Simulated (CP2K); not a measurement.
# PM6 run of C2H2Cl2Si (SMILES C#C[SiH](Cl)Cl)

What is the vertical singlet–triplet gap of C2H2Cl2Si at PM6? 

The results are computed with CP2K 2026.2.

12 further runs of the same task are left out: 7 that didn't finish, 5 set aside as unsound or not needed.

**1. Starting point**

The species is C2H2Cl2Si (7 atoms), meant as a singlet with charge 0. As SMILES, `C#C[SiH](Cl)Cl`. The coordinates come from a PBE0-D4/def2-TZVP relaxation.

Bond lengths: C1–C2 1.205 Å, C2–Si3 1.807 Å, Si3–Cl4 2.037 Å, Si3–Cl5 2.037 Å, C1–H6 1.066 Å, Si3–H7 1.472 Å. Angles: C1–C2–Si3 179.1°, C2–Si3–Cl4 109.2°, C2–Si3–Cl5 109.2°, Cl4–Si3–Cl5 109.6°, C2–C1–H6 179.8°, C2–Si3–H7 111.4°, Cl4–Si3–H7 108.7°, Cl5–Si3–H7 108.7°.

**2. The energy at PM6**

File molecule.inp:

```
&FORCE_EVAL
  METHOD QUICKSTEP
  &DFT
    CHARGE 0
    MULTIPLICITY 1
    &QS
      METHOD PM6
      EPS_DEFAULT 1.0E-10
      &SE
        &COULOMB
          CUTOFF [angstrom] 50
          RC_RANGE [angstrom] 0
        &END COULOMB
        &EXCHANGE
          CUTOFF [angstrom] 50
          RC_RANGE [angstrom] 0
        &END EXCHANGE
      &END SE
    &END QS
    &POISSON
      PERIODIC NONE
      POISSON_SOLVER ANALYTIC
    &END POISSON
    &SCF
      SCF_GUESS ATOMIC
      EPS_SCF 1.0E-07
      MAX_SCF 30
      &OT ON
        MINIMIZER DIIS
        PRECONDITIONER FULL_ALL
      &END OT
      &OUTER_SCF
        EPS_SCF 1.0E-07
        MAX_SCF 8
      &END OUTER_SCF
    &END SCF
    &PRINT
      &MOMENTS
        PERIODIC F
        REFERENCE COM
        MAX_MOMENT 1
      &END MOMENTS
      &MO_CUBES
        NLUMO 3
        NHOMO -1
        WRITE_CUBE F
      &END MO_CUBES
      &HIRSHFELD OFF
      &END HIRSHFELD
    &END PRINT
  &END DFT
  &SUBSYS
    &CELL
      ABC [angstrom] 12.8 13.3 14.8
      PERIODIC NONE
    &END CELL
    &COORD
      C      0.222100    -0.669300     1.881600
      C      0.127700    -0.285200     0.743200
      Si     0.012700     0.282700    -0.968900
      Cl    -1.510600    -0.698400    -1.899200
      Cl    -0.353700     2.286200    -0.986900
      H      0.302500    -1.008200     2.889500
      H      1.260700     0.024000    -1.705100
    &END COORD
    &TOPOLOGY
      &CENTER_COORDINATES
      &END CENTER_COORDINATES
    &END TOPOLOGY
  &END SUBSYS
&END FORCE_EVAL
&GLOBAL
  PROJECT_NAME molecule
  RUN_TYPE ENERGY
  PRINT_LEVEL MEDIUM
&END GLOBAL
```

Command:

```
$ OMP_NUM_THREADS=1 cp2k.psmp -i molecule.inp > molecule.out 2>&1
```

The program printed (excerpt; [...] marks lines left out):

```text
CP2K| version string:                                       CP2K version 2026.2
[...]
 GLOBAL| Method name                                                        CP2K
[...]
 GLOBAL| Run type                                                         ENERGY
[...]
                             - Atoms:                                          7
[...]
                             - Spherical basis functions:                     37
[...]
 Number of electrons:                                                         28
[...]
     1 OT DIIS     0.15E+00    0.0     0.27687988       -27.7225771345 -2.77E+01
[...]
    11 OT DIIS     0.15E+00    0.0     0.00000005       -31.4423030415 -8.95E-13
  *** SCF run converged in    11 steps ***
  Core-core repulsion energy [eV]:                           1472.61013974814341
  Core Hamiltonian energy [eV]:                             -1353.18104795304248
  Two-electron integral energy [eV]:                        -1950.03533838352587
  Electronic energy [eV]:                                   -2328.19871714480587
  Total energy [eV]:                                         -855.58857739666212
  Atomic reference energy [eV]:                               853.69827608352693
  Heat of formation [kcal/mol]:                               -43.59138730199439
[...]
 SE_DIPOLE| Moment [Debye]         -1.03896392       0.78236142      -1.24331063
 SE_DIPOLE| Derivative [a.u.]       0.00000000       0.00000000       0.00000000
 *** WARNING in qs_scf_post_se.F:140 :: Printing of MO cube files not ***
 *** implemented for Semi-Empirical method.                           ***
 ENERGY| Total FORCE_EVAL ( QS ) energy [hartree]            -31.442303041508751
[...]
```

It took 0.46 s on 1 thread of Arm Neoverse V2, shared host.

**3. The triplet, same level**

File mol.inp:

```
&GLOBAL
   PROJECT_NAME mol
   RUN_TYPE ENERGY
   PRINT_LEVEL MEDIUM
&END GLOBAL

&FORCE_EVAL
   METHOD Quickstep
   &DFT
      CHARGE 0
      MULTIPLICITY 3
      UNRESTRICTED_KOHN_SHAM T
      ! Quickstep
      &QS
         METHOD PM6
         EPS_DEFAULT 1.0E-10
         &SE
            &COULOMB
               CUTOFF [angstrom] 50
               RC_RANGE [angstrom] 0
            &END COULOMB
            &EXCHANGE
               CUTOFF [angstrom] 50
               RC_RANGE [angstrom] 0
            &END EXCHANGE
         &END SE
      &END QS
      ! cluster boundary conditions
      &POISSON
         PERIODIC NONE
         POISSON_SOLVER ANALYTIC
      &END POISSON
      ! SCF settings
      &SCF
         SCF_GUESS ATOMIC
         EPS_SCF 1.0E-07
         MAX_SCF 40
         &OT ON
            MINIMIZER CG
            PRECONDITIONER FULL_SINGLE_INVERSE
            LINESEARCH 3PNT
         &END OT
         &OUTER_SCF
            EPS_SCF 1.0E-07
            MAX_SCF 10
         &END OUTER_SCF
      &END SCF
      &PRINT
         &MOMENTS
            PERIODIC F
            REFERENCE COM
            MAX_MOMENT 1
         &END MOMENTS
         &MO_CUBES
            NLUMO 3
            NHOMO -1
            WRITE_CUBE F
         &END MO_CUBES
         &HIRSHFELD OFF
         &END HIRSHFELD
      &END PRINT
   &END DFT
   ! atoms, cell and kinds
   &SUBSYS
      ! box in angstrom
      &CELL
         ABC [angstrom] 12.8 13.3 14.8
         PERIODIC NONE
      &END CELL
      &COORD
         C      0.222100    -0.669300     1.881600
         C      0.127700    -0.285200     0.743200
         Si     0.012700     0.282700    -0.968900
         Cl    -1.510600    -0.698400    -1.899200
         Cl    -0.353700     2.286200    -0.986900
         H      0.302500    -1.008200     2.889500
         H      1.260700     0.024000    -1.705100
      &END COORD
      &TOPOLOGY
         &CENTER_COORDINATES
         &END CENTER_COORDINATES
      &END TOPOLOGY
   &END SUBSYS
&END FORCE_EVAL
```

Command:

```
$ OMP_NUM_THREADS=1 cp2k.psmp -i mol.inp > mol.out 2>&1
```

The program printed (excerpt; [...] marks lines left out):

```text
CP2K| version string:                                       CP2K version 2026.2
[...]
 GLOBAL| Method name                                                        CP2K
[...]
 GLOBAL| Run type                                                         ENERGY
[...]
                             - Atoms:                                          7
[...]
                             - Spherical basis functions:                     37
[...]
 Number of electrons:                                                         15
[...]
     1 OT CG       0.64E-01    0.0     0.12187037       -27.7391320342 -2.77E+01
[...]
    28 OT CG       0.43E+00    0.0     0.00000005       -31.3097615392 -2.98E-12
  *** SCF run converged in    28 steps ***
  Core-core repulsion energy [eV]:                           1472.61013974814341
  Core Hamiltonian energy [eV]:                             -1348.28260675003730
  Two-electron integral energy [eV]:                        -1952.61894539520449
  Electronic energy [eV]:                                   -2324.59207944763966
  Total energy [eV]:                                         -851.98193969949614
  Atomic reference energy [eV]:                               853.69827608352693
  Heat of formation [kcal/mol]:                                39.57966041545844
[...]
 SE_DIPOLE| Moment [Debye]         -1.00746248       0.80791445      -1.36617167
 SE_DIPOLE| Derivative [a.u.]       0.00000000       0.00000000       0.00000000
 *** WARNING in qs_scf_post_se.F:140 :: Printing of MO cube files not ***
 *** implemented for Semi-Empirical method.                           ***
 ENERGY| Total FORCE_EVAL ( QS ) energy [hartree]            -31.309761539166267
[...]
```

Run time: 2.2 s. Hardware: 1 thread of Arm Neoverse V2, shared host.

**4. Results**

Level: PM6.

| quantity | value |
| --- | --- |
| singlet: total energy | -31.44230 Eh |
| singlet: dipole moment | 1.80 D |
| singlet: heat of formation | -43.6 kcal/mol |
| triplet: total energy | -31.30976 Eh |
| triplet: dipole moment | 1.88 D |
| triplet: heat of formation | 39.6 kcal/mol |
| vertical energy of the triplet above the singlet | 3.607 eV |

At this shape the triplet lies 3.61 eV (83 kcal/mol) above the singlet.
